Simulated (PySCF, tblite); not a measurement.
# C2H8OSi: deprotonation, part 3 of 3

tblite 0.8.0 and PySCF 2.14.0. Atoms count from 0. The steps go on from the part before.

## 23. Infrared spectrum with GFN2-xTB

The job: settings as JSON, then the geometry in Å.

```
{"job": {"kind": "ir", "xc": "GFN2-xTB", "basis": "xTB"}, "charge": -1, "multiplicity": 1}
C      1.948148     0.574837    -0.365846
O      0.617095     0.773854    -0.312566
Si    -0.245545    -0.560307     0.408578
C     -2.036464    -0.013577     0.044292
H      2.219637    -0.304951    -0.979474
H      2.452214     1.454092    -0.798144
H      2.378440     0.387136     0.636192
H     -0.043055    -1.580360    -0.708312
H     -2.260242     0.249987    -0.995076
H     -2.686303    -0.848865     0.319780
H     -2.335648     0.832519     0.664985
```

The log of the run:

```text
mode    cm-1     km/mol
  1      97.7      4.50
  2     135.5      0.27
  3     153.7      0.64
  4     167.2      1.44
  5     300.9      2.72
  6     556.9    196.32
  7     646.2     62.04
  8     699.9     43.76
  9     747.8    134.36
 10     808.4    118.92
 11     832.8    115.22
 12    1154.9    172.56
 13    1178.6     12.87
 14    1190.2     49.57
 15    1384.1     12.64
 16    1449.0     21.36
 17    1509.8      3.95
 18    1542.4     12.72
 19    1543.6      6.65
 20    1566.0     10.96
 21    1618.7    979.67
 22    2740.9    177.41
 23    2788.5    139.39
 24    2852.2    226.51
 25    2885.1    206.67
 26    2942.6    186.16
 27    2970.2     94.25
ZPE 218.102  H(298)-E 238.104  G(298)-E 140.188 kJ/mol  S 328.41 J/(mol K)
```

The strongest bands and the atoms that carry them (share of the mass-weighted mode):

```csv
cm⁻¹,km/mol,atoms
557,196.3,"O1 54 %, Si2 33 %"
1155,172.6,"C0 43 %, O1 39 %, H5 13 %"
1619,979.7,H7 94 %
2741,177.4,"H6 51 %, H4 41 %"
2788,139.4,"H4 41 %, H6 34 %, H5 18 %"
2852,226.5,"H5 76 %, H4 12 %"
2885,206.7,H8 92 %
2943,186.2,"H9 75 %, H10 17 %"
```

## 24. Optimising the geometry at PBE0-D3(BJ)/ma-def2-SVP

This step treats C₂H₇OSi−, `CO[SiH-]C`.

Settings changed since step 23:

```diff
@@ -1,2 +1,2 @@
-{"job": {"kind": "ir", "xc": "GFN2-xTB", "basis": "xTB"}, "charge": -1, "multiplicity": 1}
+{"job": {"xc": "PBE0", "basis": "ma-def2-SVP", "d3": "d3bj", "grid": 1, "kind": "geom"}, "charge": -1, "multiplicity": 1}
 C      1.948148     0.574837    -0.365846
```

The log of the run:

```text
step   0  E = -444.65559741  max force = 0.024052
step   1  E = -444.65983346  max force = 0.007207
step   2  E = -444.66023447  max force = 0.001616
step   3  E = -444.66030597  max force = 0.000557
step   4  E = -444.66032770  max force = 0.000359
step   5  E = -444.66034209  max force = 0.000324
optimisation converged
```

It took 29 s on 1 thread of Arm Neoverse N1, shared host; peak memory 0.43 GiB.

The steps of the relaxation:

```csv
step,energy from step 0 (eV),largest force component (eV/Å)
0,0.0000,1.2368
1,-0.1153,0.3706
2,-0.1262,0.0831
3,-0.1281,0.0286
4,-0.1287,0.0185
5,-0.1291,0.0167
```

Close pairs (by a distance rule), those that changed most:

```csv
bond,before (Å),after (Å),change (Å)
Si2–H7,1.526,1.571,+0.045
O1–Si2,1.745,1.789,+0.044
Si2–C3,1.908,1.947,+0.040
C0–O1,1.347,1.373,+0.026
C3–H10,1.091,1.104,+0.012
C3–H9,1.094,1.106,+0.012
C0–H4,1.106,1.116,+0.009
C3–H8,1.095,1.105,+0.009
```

The next job starts from the end point, and lists it.

```csv
at the end point,value
point group (found at 0.08 Å tolerance),C1
"rotational constants (GHz, main isotopes)","15.073, 3.199, 2.801"
```

## 25. Harmonic vibrations (C₂H₇OSi−, CO[SiH-]C, multiplicity 1): PBE0-D3(BJ)/ma-def2-SVP

The job: settings as JSON, then the geometry in Å.

```
{"job": {"xc": "PBE0", "basis": "ma-def2-SVP", "d3": "d3bj", "grid": 2, "kind": "hessian"}, "charge": -1, "multiplicity": 1}
C      1.980538     0.585681    -0.385856
O      0.610246     0.647067    -0.323583
Si    -0.281664    -0.646468     0.531289
C     -2.052717     0.001333     0.045864
H      2.348153    -0.189919    -1.098996
H      2.394712     1.556713    -0.728348
H      2.449981     0.352761     0.598745
H     -0.193236    -1.738485    -0.594162
H     -2.108350     0.298333    -1.016768
H     -2.803442    -0.789974     0.226782
H     -2.335185     0.871893     0.662511
```

The log of the run:

```text
coarse grid: 9224 points
cycle   1  E = -444.4629091032  dE =  4.661e-02  |g| = 7.307e-01  |ddm| = 3.097e+00
cycle   2  E = -444.1480709808  dE =  3.148e-01  |g| = 1.415e+00  |ddm| = 3.755e+00
cycle   3  E = -444.5939490298  dE = -4.459e-01  |g| = 1.201e-01  |ddm| = 2.911e+00
cycle   4  E = -444.5962397428  dE = -2.291e-03  |g| = 7.041e-02  |ddm| = 2.087e-01
cycle   5  E = -444.5975365753  dE = -1.297e-03  |g| = 8.040e-03  |ddm| = 8.447e-02
cycle   6  E = -444.5975584109  dE = -2.184e-05  |g| = 2.480e-03  |ddm| = 2.142e-02
cycle   7  E = -444.5975602900  dE = -1.879e-06  |g| = 4.034e-04  |ddm| = 5.532e-03
final grid: 83160 points
cycle   8  E = -444.6603414964  dE = -9.859e-06  |g| = 8.610e-03  |ddm| = 2.824e-02
cycle   9  E = -444.6603246145  dE =  1.688e-05  |g| = 1.267e-02  |ddm| = 1.604e-02
cycle  10  E = -444.6603568579  dE = -3.224e-05  |g| = 1.371e-03  |ddm| = 1.004e-02
cycle  11  E = -444.6603573137  dE = -4.558e-07  |g| = 7.955e-05  |ddm| = 1.607e-03
cycle  12  E = -444.6603573150  dE = -1.290e-09  |g| = 5.435e-05  |ddm| = 2.425e-04
cycle  13  E = -444.6603573158  dE = -8.648e-10  |g| = 1.037e-05  |ddm| = 8.391e-05
cycle  14  E = -444.6603573159  dE = -2.842e-11  |g| = 2.771e-06  |ddm| = 2.461e-05
converged SCF energy = -444.6603573159

mode    cm-1
  1      54.9
  2     132.8
  3     169.3
  4     176.9
  5     294.0
  6     586.3
  7     592.4
  8     616.4
  9     741.2
 10     781.9
 11     881.1
 12    1173.9
 13    1179.7
 14    1193.3
 15    1211.6
 16    1417.9
 17    1435.5
 18    1441.1
 19    1457.9
 20    1473.5
 21    1796.5
 22    2906.9
 23    2946.0
 24    3005.8
 25    3008.1
 26    3107.7
 27    3114.7
ZPE 220.695  H(298)-E 241.004  G(298)-E 142.422 kJ/mol  S 330.65 J/(mol K)
```

Wall time 3.6 min (1 thread of Arm Neoverse N1, shared host); peak memory 1.6 GiB.

Zero-point energy 220.69 kJ/mol (xTB gave 218.10).

## 26. Single point (C₂H₇OSi−, CO[SiH-]C, multiplicity 1): M06-2X/ma-def2-TZVP

Geometry: PBE0-D3(BJ)/ma-def2-SVP.

Settings changed since step 25:

```diff
@@ -1,2 +1,2 @@
-{"job": {"xc": "PBE0", "basis": "ma-def2-SVP", "d3": "d3bj", "grid": 2, "kind": "hessian"}, "charge": -1, "multiplicity": 1}
+{"job": {"kind": "sp", "xc": "M06-2X", "basis": "ma-def2-TZVP", "grid": 3}, "charge": -1, "multiplicity": 1}
 C      1.980538     0.585681    -0.385856
```

The log of the run:

```text
coarse grid: 39256 points
cycle   1  E = -445.0214632180  dE =  1.199e-01  |g| = 7.037e-01  |ddm| = 2.238e+00
cycle   2  E = -444.9275052257  dE =  9.396e-02  |g| = 1.029e+00  |ddm| = 2.810e+00
cycle   3  E = -445.1368507827  dE = -2.093e-01  |g| = 7.546e-02  |ddm| = 1.845e+00
cycle   4  E = -445.1377151954  dE = -8.644e-04  |g| = 4.337e-02  |ddm| = 2.355e-01
cycle   5  E = -445.1381994751  dE = -4.843e-04  |g| = 5.830e-03  |ddm| = 5.750e-02
cycle   6  E = -445.1382110239  dE = -1.155e-05  |g| = 2.151e-03  |ddm| = 1.795e-02
cycle   7  E = -445.1382126428  dE = -1.619e-06  |g| = 4.679e-04  |ddm| = 7.620e-03
final grid: 130160 points
cycle   8  E = -445.1385850523  dE = -6.421e-06  |g| = 1.205e-03  |ddm| = 1.262e-02
cycle   9  E = -445.1385851947  dE = -1.424e-07  |g| = 1.089e-03  |ddm| = 2.611e-03
cycle  10  E = -445.1385854784  dE = -2.838e-07  |g| = 1.652e-04  |ddm| = 1.028e-03
cycle  11  E = -445.1385854864  dE = -7.989e-09  |g| = 1.043e-04  |ddm| = 4.912e-04
cycle  12  E = -445.1385854890  dE = -2.614e-09  |g| = 2.694e-05  |ddm| = 2.070e-04
converged SCF energy = -445.1385854890
```

Run time: 23 s. Hardware: 1 thread of Arm Neoverse N1, shared host; peak memory 0.6 GiB.

## 27. Single point (C2H7OSi radical): M06-2X/ma-def2-TZVP

Geometry: PBE0-D3(BJ)/ma-def2-SVP, that of another charge or spin state.

Settings changed since step 26:

```diff
@@ -1,2 +1,2 @@
-{"job": {"kind": "sp", "xc": "M06-2X", "basis": "ma-def2-TZVP", "grid": 3}, "charge": -1, "multiplicity": 1}
+{"job": {"kind": "sp", "xc": "M06-2X", "basis": "ma-def2-TZVP", "grid": 3}, "charge": 0, "multiplicity": 2}
 C      1.980538     0.585681    -0.385856
```

The log of the run:

```text
final grid: 130160 points
cycle   1  E = -445.0676922405  dE = -2.852e-02  |g| = 1.313e-01  |ddm| = 6.637e-01
cycle   2  E = -445.0738147619  dE = -6.123e-03  |g| = 9.286e-02  |ddm| = 3.379e-01
cycle   3  E = -445.0778618544  dE = -4.047e-03  |g| = 1.811e-02  |ddm| = 1.018e-01
cycle   4  E = -445.0779902750  dE = -1.284e-04  |g| = 5.259e-03  |ddm| = 1.404e-02
cycle   5  E = -445.0780171341  dE = -2.686e-05  |g| = 1.751e-03  |ddm| = 1.230e-02
cycle   6  E = -445.0780218847  dE = -4.751e-06  |g| = 9.092e-04  |ddm| = 5.956e-03
cycle   7  E = -445.0780228118  dE = -9.271e-07  |g| = 3.120e-04  |ddm| = 1.902e-03
cycle   8  E = -445.0780230310  dE = -2.192e-07  |g| = 1.240e-04  |ddm| = 9.916e-04
cycle   9  E = -445.0780230616  dE = -3.060e-08  |g| = 5.781e-05  |ddm| = 3.364e-04
cycle  10  E = -445.0780230669  dE = -5.329e-09  |g| = 1.917e-05  |ddm| = 1.430e-04
converged SCF energy = -445.0780230669
```

It took 50 s on 1 thread of Arm Neoverse N1, shared host; peak memory 0.63 GiB.

## 28. Single point (C2H7OSi−, CO[SiH-]C, multiplicity 1): M06-2X/ma-def2-TZVP in diethylether

Geometry: PBE0-D3(BJ)/ma-def2-SVP.

Settings changed since step 27:

```diff
@@ -1,2 +1,2 @@
-{"job": {"kind": "sp", "xc": "M06-2X", "basis": "ma-def2-TZVP", "grid": 3}, "charge": 0, "multiplicity": 2}
+{"job": {"kind": "sp", "xc": "M06-2X", "basis": "ma-def2-TZVP", "grid": 3, "solvent": "diethylether"}, "charge": -1, "multiplicity": 1}
 C      1.980538     0.585681    -0.385856
```

The log of the run:

```text
final grid: 130160 points
cycle   1  E = -445.2048125146  dE = -1.730e-03  |g| = 2.472e-02  |ddm| = 5.894e-01
cycle   2  E = -445.2048961645  dE = -8.365e-05  |g| = 2.630e-02  |ddm| = 1.151e-01
cycle   3  E = -445.2050376394  dE = -1.415e-04  |g| = 4.500e-03  |ddm| = 2.779e-02
cycle   4  E = -445.2050427157  dE = -5.076e-06  |g| = 1.554e-03  |ddm| = 1.485e-02
cycle   5  E = -445.2050436607  dE = -9.450e-07  |g| = 3.660e-04  |ddm| = 9.259e-03
cycle   6  E = -445.2050437114  dE = -5.072e-08  |g| = 1.537e-04  |ddm| = 1.286e-03
cycle   7  E = -445.2050437204  dE = -9.003e-09  |g| = 3.266e-05  |ddm| = 4.121e-04
converged SCF energy = -445.2050437204
```

It took 22 s on 1 thread of Arm Neoverse N1, shared host; peak memory 0.65 GiB.

## 29. Deprotonation: M06-2X/ma-def2-TZVP

This step combines the energies above: geometries from PBE0-D3(BJ)/ma-def2-SVP, zero-point and thermal terms from PBE0-D3(BJ)/ma-def2-SVP.

The job: settings as JSON, then the geometry in Å.

```
{"job": {"kind": "ac", "geom": {"xc": "PBE0", "basis": "ma-def2-SVP", "d3": "d3bj", "grid": 1}, "hess": 1, "level": {"xc": "M06-2X", "basis": "ma-def2-TZVP", "grid": 3, "solvents": ["diethylether"]}}, "charge": 0, "multiplicity": 1}
C      2.035369     0.594501    -0.346734
O      0.637449     0.657522    -0.306765
Si    -0.345988    -0.597088     0.204574
C     -2.105837    -0.007530     0.060727
H      2.394272    -0.208822    -1.016980
H      2.420942     1.552202    -0.727784
H      2.470329     0.426256     0.656172
H      0.003884    -0.958995     1.616807
H     -0.093690    -1.804633    -0.647498
H     -2.338579     0.260870    -0.980724
H     -2.807516    -0.793732     0.380379
H     -2.269322     0.879478     0.690968
```

Output (the driver's rows laid out field by field):

```text
deprotonation site by site, M06-2X/ma-def2-TZVP // PBE0-D3(BJ)/ma-def2-SVP

row 1
  formula                 C2H7OSi
  charge                  -1
  multiplicity            1
  smiles                  [CH2-][SiH2]OC
  kept                    yes
  pieces                  1
  point_group             C1
  atom                    3
  element                 C
  electronic              1641.41
  enthalpy                1607.52
  free_energy             1577.05
  solution                diethylether 1403.28
  vertical_detachment_ev  1.724
  share_gas               0.004365
  share_solution          diethylether 0.04737

row 2
  formula                 C2H7OSi
  charge                  -1
  multiplicity            1
  smiles                  [CH2-]O[SiH2]C
  kept                    yes
  pieces                  1
  point_group             Cs
  atom                    0
  element                 C
  electronic              1739.24
  enthalpy                1702.18
  free_energy             1670.53
  solution                diethylether 1479.01
  vertical_detachment_ev  0.87
  share_gas               1.832e-19
  share_solution          diethylether 2.56e-15

row 3
  formula                 C2H7OSi
  charge                  -1
  multiplicity            1
  smiles                  CO[SiH-]C
  kept                    yes
  pieces                  1
  point_group             C1
  atom                    2
  element                 Si
  electronic              1620.58
  enthalpy                1595.22
  free_energy             1563.59
  solution                diethylether 1395.84
  vertical_detachment_ev  1.648
  share_gas               0.9956
  share_solution          diethylether 0.9526
```

Wall time 24 min (1 thread of Arm Neoverse N1, shared host); peak memory 0.65 GiB.

Energy needed to remove a proton (kJ/mol, gas phase, 298 K for the thermal columns):

```csv
site,product,electronic,enthalpy,free energy
C3,[CH2-][SiH2]OC,1641.4,1607.5,1577.0
C0,[CH2-]O[SiH2]C,1739.2,1702.2,1670.5
Si2,CO[SiH-]C,1620.6,1595.2,1563.6
```

Free energies in a continuum (kJ/mol, same sign; the bare proton is left unsolvated, so these are no solution acidities or basicities): diethylether: C3 1403.3, C0 1479.0, Si2 1395.8.

## 30. Results

What follows sums up all 3 parts.

| quantity | value |
| --- | --- |
| strongest single infrared mode (GFN2-xTB) | 2177 cm⁻¹, 472 km/mol |
| zero-point energy (GFN2-xTB) | 58.9 kcal/mol |
| point group | Cs |
| rotational constants (main isotopes) | 16.93, 3.05, 2.76 GHz |
| ΔH of deprotonation, C3 (M06-2X/ma-def2-TZVP) | 1607.5 kJ/mol |
| ΔH of deprotonation, C0 (M06-2X/ma-def2-TZVP) | 1702.2 kJ/mol |
| ΔH of deprotonation, Si2 (M06-2X/ma-def2-TZVP) | 1595.2 kJ/mol |

What this shows: No mode is imaginary among the 30: a minimum at this level. The strongest single mode, at 2177 cm⁻¹, moves mainly H8 and H7. Unscaled tight-binding wavenumbers are off by several per cent, some by more. Its intensities can rank the bands wrongly. Relaxing lowered the energy by 0.107 eV in 4 steps; the close pair that moved most is O1–Si2, from 1.624 to 1.674 Å (PBE0/ma-def2-SVP). At M06-2X/ma-def2-TZVP the ΔH of deprotonation runs from 1595.2 kJ/mol (Si2) to 1702.2 kJ/mol (C0).
